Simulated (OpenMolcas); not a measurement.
# A workflow on AlBH2OF2 (SMILES O[B](F)[AlH][F])

Aim: a single-point energy (HF/ANO-RCC-MB), then a single-point energy (CASSCF(2,2)/ANO-RCC-VDZP), then the energy along one coordinate (CASPT2(2,2)/ANO-RCC-VDZP), then an energy scan (SC-NEVPT2(2,2)/ANO-RCC-VDZP), then an energy scan (MC-PDFT[tPBE](2,2)/ANO-RCC-VDZP) of AlBH2OF2. 

Program for the calculation: OpenMolcas 26.06.

## (1) The system as given

AlBH2OF2: 7 atoms, total charge 0, spin state singlet. SMILES: `O[B](F)[AlH][F]`. The coordinates come from a PBE0-D4/def2-TZVP relaxation. This is one conformer, not always the lowest.

Bond lengths: O1–B2 1.351 Å, B2–F3 1.331 Å, B2–Al4 2.153 Å, Al4–F5 1.661 Å, O1–H6 0.961 Å, Al4–H7 1.580 Å. Angles: O1–B2–F3 115.5°, O1–B2–Al4 122.4°, F3–B2–Al4 122.1°, B2–Al4–F5 111.0°, B2–O1–H6 113.4°, B2–Al4–H7 132.2°, F5–Al4–H7 116.8°.

## (2) The energy at HF/ANO-RCC-MB (DKH2) (run 1)

Contents of geom.xyz:

```xyz
7

O      0.462300    -0.166500     1.769000
B      0.511800    -0.675600     0.519100
F      1.170800    -1.824800     0.394500
Al    -0.411500     0.301600    -1.162100
F     -1.152700     1.713100    -0.697800
H     -0.019900     0.662300     1.825000
H     -0.499600    -0.078200    -2.693300
```

Contents of step1.input:

```
* AlBF2H2O Hartree-Fock

&GATEWAY
 Coord
 geom.xyz
 Basis
 ANO-RCC-MB
 Group
 NoSym

&SEWARD

&SCF
 PrOrbitals
 0

&LOCALISATION
 Occupied
 Freeze
 Pipek-Mezey

&LOCALISATION
 FileOrb
 $Project.LocOrb
 Virtual
 Pipek-Mezey
```

Run with:

```console
$ export MOLCAS_MEM=1860
$ pymolcas step1.input > step1.log
```

Standard output, cut to the lines that bear on the results:

```text
--- Start Module: gateway ---
[...]
--- Stop Module: gateway /rc=_RC_ALL_IS_WELL_ ---
[...]
      Basis functions           31
[...]
       Convergence after  10 Iterations
[...]
::    Total SCF energy                               -542.1402718210
[...]
      Total spin, S                                     0.0000000000
[...]
      Total electronic charge=   46.000000
      Total            charge=   -0.000000
[...]
      Dipole Moment (debye):
      Origin of the operator (angstrom)=    0.0186   -0.0372   -0.0424
                   X= -7.3677E-01               Y=  8.5473E-01               Z= -1.0908E+00           Total=  1.5695E+00
      Quadrupole Moment (debye*angstrom):
[...]
--- Start Module: localisation ---
[...]
--- Stop Module: localisation /rc=_RC_ALL_IS_WELL_ ---
--- Start Module: localisation ---
[...]
--- Stop Module: localisation /rc=_RC_ALL_IS_WELL_ ---
[...]
```

Wall time 2.3 s (1 thread of Intel Xeon 6975P-C (Granite Rapids), shared host); peak memory 0.38 GiB.

## (3) A single-point energy at CASSCF(2,2)/ANO-RCC-VDZP (DKH2, RICD fitting) (run 2)

geom.xyz is that of step 2.

Contents of step2.inp:

```
&gateway
 coord=geom.xyz
 basis=ANO-RCC-MB
 group=NoSym

&seward

&rasscf
 fileorb=$CurrDir/step1.LocOrb
 alter=2
 1 14 23
 1 24 30
 spin=1
 nactel=2 0 0
 inactive=22
 ras2=2
 orblisting=Nothing
>>> COPY $Project.RunFile RUNFIL1
>>> COPY $Project.RasOrb INPORB

&gateway
 coord=geom.xyz
 basis=ANO-RCC-VDZP
 group=NoSym
 ricd

&seward
>>> COPY $Project.RunFile RUNFIL2

&expbas

&rasscf
 fileorb=$Project.ExpOrb
 spin=1
 nactel=2 0 0
 inactive=22
 ras2=2
 orblisting=Nothing
 orbappear=Compact
```

Run with:

```console
$ export MOLCAS_MEM=1860
$ pymolcas step2.inp > step2.log
```

Standard output, cut to the lines that bear on the results:

```text
--- Start Module: gateway ---
[...]
      Basis functions           31
[...]
      Number of active orbitals                  2
[...]
      Spin quantum number                      0.0
[...]
      Active orbitals                            2
[...]
      Number of CSFs                             3
[...]
      Number of root(s) required                 1
[...]
      Convergence after  9 iterations
[...]
      printout of CI-coefficients larger than  0.05 for root  1
      energy=    -542.150526
      conf/sym  11     Coeff  Weight
             1  20   0.99753 0.99506
             3  02  -0.07029 0.00494
      Natural orbitals and occupation numbers for root  1
      sym 1:   1.990119   0.009881
      ************************************************************************************************************************
      *                                                    Final results                                                     *
[...]
::    RASSCF root number  1 Total energy:   -542.15052596
[...]
      Basis functions           84
[...]
      Convergence after 15 iterations
[...]
::    RASSCF root number  1 Total energy:   -542.48286022
[...]
      Total electronic charge=   46.000000
      Total            charge=   -0.000000
[...]
```

It took 7.2 s on 1 thread of Intel Xeon 6975P-C (Granite Rapids), shared host; peak memory 0.38 GiB.

## (4) The energy along one coordinate at CASPT2(2,2)/ANO-RCC-VDZP (DKH2, RICD fitting, ipea shift 0.25 Eh, pt2 variant SS) (run 3)

Contents of step3.input:

```
>>> COPY $CurrDir/step2.RasOrb $Project.RasOrb
>>> ForEach K in (1, 2, 3, 4, 5, 6, 7, 8, 9)

&GATEWAY
 Coord=$CurrDir/point$K.xyz
 Basis=ANO-RCC-VDZP
 Group=NoSym
 RICD

&SEWARD

&RASSCF
 FileOrb=$Project.RasOrb
 Spin=1
 Nactel=2 0 0
 Inactive=22
 Ras2=2
 OrbListing=Nothing
 OrbAppear=Compact

&CASPT2
 Imaginary=0.2
 Frozen=9
>>> EndDo
```

Run with:

```console
$ export MOLCAS_MEM=1860
$ pymolcas step3.input > step3.log
```

Standard output:

```text
--- Start Module: gateway ---

                                              &GATEWAY

                       available to each process: 1.9 GB of memory, 1 thread

++    Symmetry information:
      ---------------------

                    Character Table for C1

                             E
                    a        1  x, y, xy, Rz, z, xz, Ry, yz, Rx, I
--

++    Basis set information:
      ----------------------

      Basis set label: O.ANO-RCC...3S2P1D.

      Electronic valence basis set:
      ------------------
      Associated Effective Charge   8.000000 au
      Associated Actual Charge      8.000000 au
      Nuclear Model: Point charge

      Shell  nPrim  nBasis  Cartesian Spherical Contaminant
         s      14       3        X
         p       9       2        X
         d       4       1                 X

      Basis set label: B.ANO-RCC...3S2P1D.

      Electronic valence basis set:
      ------------------
      Associated Effective Charge   5.000000 au
      Associated Actual Charge      5.000000 au
      Nuclear Model: Point charge

      Shell  nPrim  nBasis  Cartesian Spherical Contaminant
         s      14       3        X
         p       9       2        X
         d       5       1                 X

      Basis set label: F.ANO-RCC...3S2P1D.

      Electronic valence basis set:
      ------------------
      Associated Effective Charge   9.000000 au
      Associated Actual Charge      9.000000 au
      Nuclear Model: Point charge

      Shell  nPrim  nBasis  Cartesian Spherical Contaminant
         s      14       3        X
         p       9       2        X
         d       4       1                 X

      Basis set label: AL.ANO-RCC...4S3P1D.

      Electronic valence basis set:
      ------------------
      Associated Effective Charge  13.000000 au
      Associated Actual Charge     13.000000 au
      Nuclear Model: Point charge

      Shell  nPrim  nBasis  Cartesian Spherical Contaminant
         s      17       4        X
         p      12       3        X
         d       5       1                 X

      Basis set label: F.ANO-RCC...3S2P1D.

      Electronic valence basis set:
      ------------------
      Associated Effective Charge   9.000000 au
      Associated Actual Charge      9.000000 au
      Nuclear Model: Point charge

      Shell  nPrim  nBasis  Cartesian Spherical Contaminant
         s      14       3        X
         p       9       2        X
         d       4       1                 X

      Basis set label: H.ANO-RCC...2S1P.

      Electronic valence basis set:
      ------------------
      Associated Effective Charge   1.000000 au
      Associated Actual Charge      1.000000 au
      Nuclear Model: Point charge

      Shell  nPrim  nBasis  Cartesian Spherical Contaminant
         s       8       2        X
         p       4       1        X
--

++    Molecular structure info:
      -------------------------

                    ************************************************
                    **** Cartesian Coordinates / bohr, angstrom ****
                    ************************************************

     Center  Label                x              y              z                     x              y              z
        1      O1               0.997713      -0.531039       3.319463              0.527967      -0.281014       1.756584
        2      B2               1.091254      -1.493099       0.957494              0.577467      -0.790114       0.506684
        3      F3               2.212491      -3.448372       0.745497              1.170800      -1.824800       0.394500
        4      AL4             -0.653530       0.353541      -2.219514             -0.345833       0.187086      -1.174516
        5      F5              -2.054195       3.020890      -1.342114             -1.087033       1.598586      -0.710216
        6      H6               0.086487       1.035166       3.425287              0.045767       0.547786       1.812584
        7      H7              -0.820015      -0.364177      -5.113062             -0.433933      -0.192714      -2.705716

                    ***************************************
                    *    InterNuclear Distances / bohr    *
                    ***************************************

               1 O1            2 B2            3 F3            4 AL4           5 F5            6 H6
    1 O1       0.000000
    2 B2       2.552098        0.000000
    3 F3       4.075760        2.263892        0.000000
    4 AL4      5.847165        4.067890        5.608913        0.000000
    5 F5       6.607620        5.963065        8.025838        3.137904        0.000000
    6 H6       1.815084        3.673103        5.639440        5.733761        5.590504        0.000000
    7 H7       8.627830        6.463673        7.282243        2.985877        5.215547        8.699616

               7 H7
    7 H7       0.000000

                    *******************************************
                    *    InterNuclear Distances / angstrom    *
                    *******************************************

[... 170 lines left out ...]
      Convergence after 16 iterations
[... 12 lines left out ...]
      conf/sym  11     Coeff  Weight
[... 14 lines left out ...]
      RASSCF energy for state  1                   -542.46220416
[... 42 lines left out ...]
      Dipole Moment (debye):
[... 112 lines left out ...]
      Imaginary shift                            0.20
[... 51 lines left out ...]
      Total energy:            -543.1571573053
[... 325 lines left out ...]
                                         RASSCF iterations: Energy and convergence statistics
[... 21 lines left out ...]
      energy=    -542.482866
[... 11 lines left out ...]
++    Final optimization conditions:
[... 17 lines left out ...]
      Von Neumann Entropy (Root   1) =  0.05370
[... 99 lines left out ...]
 ###    WARNING: User changed nr of frozen orbitals.                         ###
[... 89 lines left out ...]
      Reference energy:        -542.4828664525
[... 260 lines left out ...]
      Nuclear repulsion energy =  186.63208374
[... 89 lines left out ...]
      printout of CI-coefficients larger than  0.05 for root  1
[... 9 lines left out ...]
      *                                                    Final results                                                     *
[... 19 lines left out ...]
::    RASSCF root number  1 Total energy:   -542.47413975
[... 88 lines left out ...]
      Spin density orbitals for root   1 are written to the SPDORB.1 file
[... 99 lines left out ...]
  FINAL CASPT2 RESULT:
[... 29 lines left out ...]
::    CASPT2 Root  1     Total energy:   -543.17048931
[... 312 lines left out ...]
      Note: transformation to natural orbitals
[... 8 lines left out ...]
      Natural orbitals and occupation numbers for root  1
[... 20 lines left out ...]
      Final state energy(ies):
[... 90 lines left out ...]
      Natural orbitals for root   1 are written to the RASORB.1 file
[... 72 lines left out ...]
 Compute H0 matrices for state    1
[... 35 lines left out ...]
      Reference weight:           0.83474
[... 326 lines left out ...]
      Convergence after 13 iterations
[... 12 lines left out ...]
      conf/sym  11     Coeff  Weight
[... 14 lines left out ...]
      RASSCF energy for state  1                   -542.39139525
[... 42 lines left out ...]
      Dipole Moment (debye):
[... 113 lines left out ...]
      Imaginary shift                            0.20
[... 51 lines left out ...]
      Total energy:            -543.0854818064
[... 319 lines left out ...]
                                         RASSCF iterations: Energy and convergence statistics
[... 21 lines left out ...]
      energy=    -542.339130
[... 11 lines left out ...]
++    Final optimization conditions:
[... 17 lines left out ...]
      Von Neumann Entropy (Root   1) =  0.28960
[... 100 lines left out ...]
 ###    WARNING: User changed nr of frozen orbitals.                         ###
[... 88 lines left out ...]
      Reference energy:        -542.3391303854
[... 256 lines left out ...]
      Nuclear repulsion energy =  167.02518141
[... 89 lines left out ...]
      printout of CI-coefficients larger than  0.05 for root  1
[... 9 lines left out ...]
      *                                                    Final results                                                     *
[... 19 lines left out ...]
::    RASSCF root number  1 Total energy:   -542.29577103
[... 89 lines left out ...]
      Spin density orbitals for root   1 are written to the SPDORB.1 file
[... 98 lines left out ...]
  FINAL CASPT2 RESULT:
[... 30 lines left out ...]
::    CASPT2 Root  1     Total energy:   -542.97763246
[... 312 lines left out ...]
      Note: transformation to natural orbitals
[... 8 lines left out ...]
      Natural orbitals and occupation numbers for root  1
[... 20 lines left out ...]
      Final state energy(ies):
[... 91 lines left out ...]
      Natural orbitals for root   1 are written to the RASORB.1 file
[... 72 lines left out ...]
 Compute H0 matrices for state    1
[... 33 lines left out ...]
      Reference weight:           0.83638
[... 327 lines left out ...]
      Convergence after 22 iterations
[... 12 lines left out ...]
      conf/sym  11     Coeff  Weight
[... 14 lines left out ...]
      RASSCF energy for state  1                   -542.26165129
[... 42 lines left out ...]
      Dipole Moment (debye):
[... 40 lines left out ...]
      NBO located      0.993 non-bonded electrons on atom B2
      NBO located      1.000 non-bonded electrons on atom F3
      NBO located      1.000 non-bonded electrons on atom F3
      NBO located      1.017 non-bonded electrons on atom F3
      NBO located      0.974 non-bonded electrons on atom AL4
      NBO located      1.001 non-bonded electrons on atom AL4
      NBO located      0.997 non-bonded electrons on atom AL4
      NBO located      1.000 non-bonded electrons on atom AL4
      NBO located      0.999 non-bonded electrons on atom AL4
      NBO located      1.000 non-bonded electrons on atom F5
      NBO located      0.998 non-bonded electrons on atom F5
      NBO located      1.009 non-bonded electrons on atom F5
      The remaining    9.969 electrons are to be considered as diffuse
--

--

      Average orbitals are written to the RASORB file
      Natural orbitals for root   1 are written to the RASORB.1 file
      Spin density orbitals for root   1 are written to the SPDORB.1 file

--- Stop Module: rasscf /rc=_RC_ALL_IS_WELL_ ---
--- Module rasscf spent 3 seconds ---

--- Start Module: caspt2 ---

                                              &CASPT2

                       available to each process: 1.9 GB of memory, 1 thread

 ###############################################################################
 ###    WARNING: User changed nr of frozen orbitals.                         ###
 ###############################################################################

++    Wave function specifications:
      -----------------------------

      Number of closed shell electrons          26
      Number of electrons in active shells       2
      Max number of holes in RAS1 space          0
      Max number of electrons in RAS3 space      0
      Number of inactive orbitals               13
      Number of active orbitals                  2
      Number of secondary orbitals              60
      Spin quantum number                      0.0
      State symmetry                             1
      Number of CSFs                             3
      Number of CASSCF root(s) available         1
      CASPT2 state passed to geometry opt.       1
      A file JOBMIX will be created
      This is a CASSCF or RASSCF reference function
--

++    Orbital specifications:
      -----------------------

      Symmetry species                           1
                                                 a
      Frozen orbitals                            9
      Inactive orbitals                         13
      Active orbitals                            2
      Secondary orbitals                        60
      Deleted orbitals                           0
      Number of basis functions                 84
--

++    CASPT2 specifications:
      ----------------------

      Type of calculation                        SS-CASPT2
      Fock operator                              state-specific
      IPEA shift                                 0.25
      Real shift                                 0.00
      Imaginary shift                            0.20
      The input orbitals will be transformed to quasi-canonical
--

--------------------------------------------------------------------------------
 Estimated memory requirements:
  POLY3 :                   250070
  RHS:                      605560
  SIGMA :                   583060
  PRPCTL:                        0
 Available workspace:    232485918

++ CASPT2 computation for group   1

********************************************************************************
 Multi-State initialization phase begins for group   1
--------------------------------------------------------------------------------
********************************************************************************
 Compute H0 matrices for state    1
--------------------------------------------------------------------------------
--------------------------------------------------------------------------------
 H0 matrices have been computed.

********************************************************************************
  CASPT2 EQUATION SOLUTION
--------------------------------------------------------------------------------

  Total nr of CASPT2 parameters:
   Before reduction:      432905
   After  reduction:      423657

 Variance of |WF0>:       2.8202819563

 The contributions to the second order correlation energy in atomic units.
-----------------------------------------------------------------------------------------------------------------------------
  IT.      VJTU        VJTI        ATVX        AIVX        VJAI        BVAT        BJAT        BJAI        TOTAL       RNORM
-----------------------------------------------------------------------------------------------------------------------------
   1    -0.000000   -0.000053   -0.000000   -0.012908   -0.019622   -0.000079   -0.057319   -0.562343   -0.652324    0.001710
   2    -0.000000   -0.000054   -0.000000   -0.012971   -0.019630   -0.000079   -0.057388   -0.562358   -0.652481    0.000216
   3    -0.000000   -0.000054   -0.000000   -0.012973   -0.019631   -0.000079   -0.057389   -0.562357   -0.652483    0.000030
   4    -0.000000   -0.000054   -0.000000   -0.012972   -0.019630   -0.000079   -0.057387   -0.562357   -0.652481    0.000003
-----------------------------------------------------------------------------------------------------------------------------

  FINAL CASPT2 RESULT:

      Reference energy:        -542.2616512934
      E2 (Non-variational):      -0.6524804904
      Shift correction:          -0.0028830277
      E2 (Variational):          -0.6553635182
      Total energy:            -542.9170148116
      Residual norm:              0.0000004683
      Reference weight:           0.83969

      Contributions to the CASPT2 correlation energy
      Active & Virtual Only:         -0.0000795054
      One Inactive Excited:          -0.0703594194
      Two Inactive Excited:          -0.5820415656

++ Denominators, etc.
--------------------------------------------------------------------------------------------------------------
 Report on small energy denominators, large coefficients, and large energy contributions.
CASE  SYMM ACTIVE-MIX  NON-ACTIVE INDICES          DENOMINATOR     RHS VALUE       COEFFICIENT     CONTRIBUTION
VJTU     1  Mu1.0001  In1.021                       0.26949369      0.00000067     -0.00028254     -0.00000000
VJTU     1  Mu1.0001  In1.022                       0.18511943     -0.00000169      0.00114709     -0.00000000
ATVX     1  Mu1.0001  Se1.025                       0.21647916     -0.00000937      0.00001442     -0.00000000
[... 15 lines of this table left out ...]
BJAIM    1  Se1.073 In1.014 Se1.073 In1.015         6.96530530      0.25430367     -0.03647998     -0.00927699
--

   (Skipping property calculation,
    use PROP keyword to activate)
--

  Total CASPT2 energies:
::    CASPT2 Root  1     Total energy:   -542.91701481

  A NEW JOBIPH FILE NAMED 'JOBMIX' IS PREPARED.
********************************************************************************
--- Stop Module: caspt2 /rc=_RC_ALL_IS_WELL_ ---

>>> END FOREACH

.##################.
.# Happy landing! #.
.##################.

    Timing: Wall=52.51 User=47.70 System=4.54
```

It took 53 s on 1 thread of Intel Xeon 6975P-C (Granite Rapids), shared host; peak memory 0.082 GiB.

The scan, from its lowest point:

```
F3–B2 (Å)  energy (kJ/mol)
    1.198             57.1
    1.331              0.0
    1.464             22.1
    1.663            110.2
    1.929            245.3
    2.262            391.0
    2.661            528.4
    3.193            644.4
    3.992            687.6
```

(Part 1 of 3 ends here.)
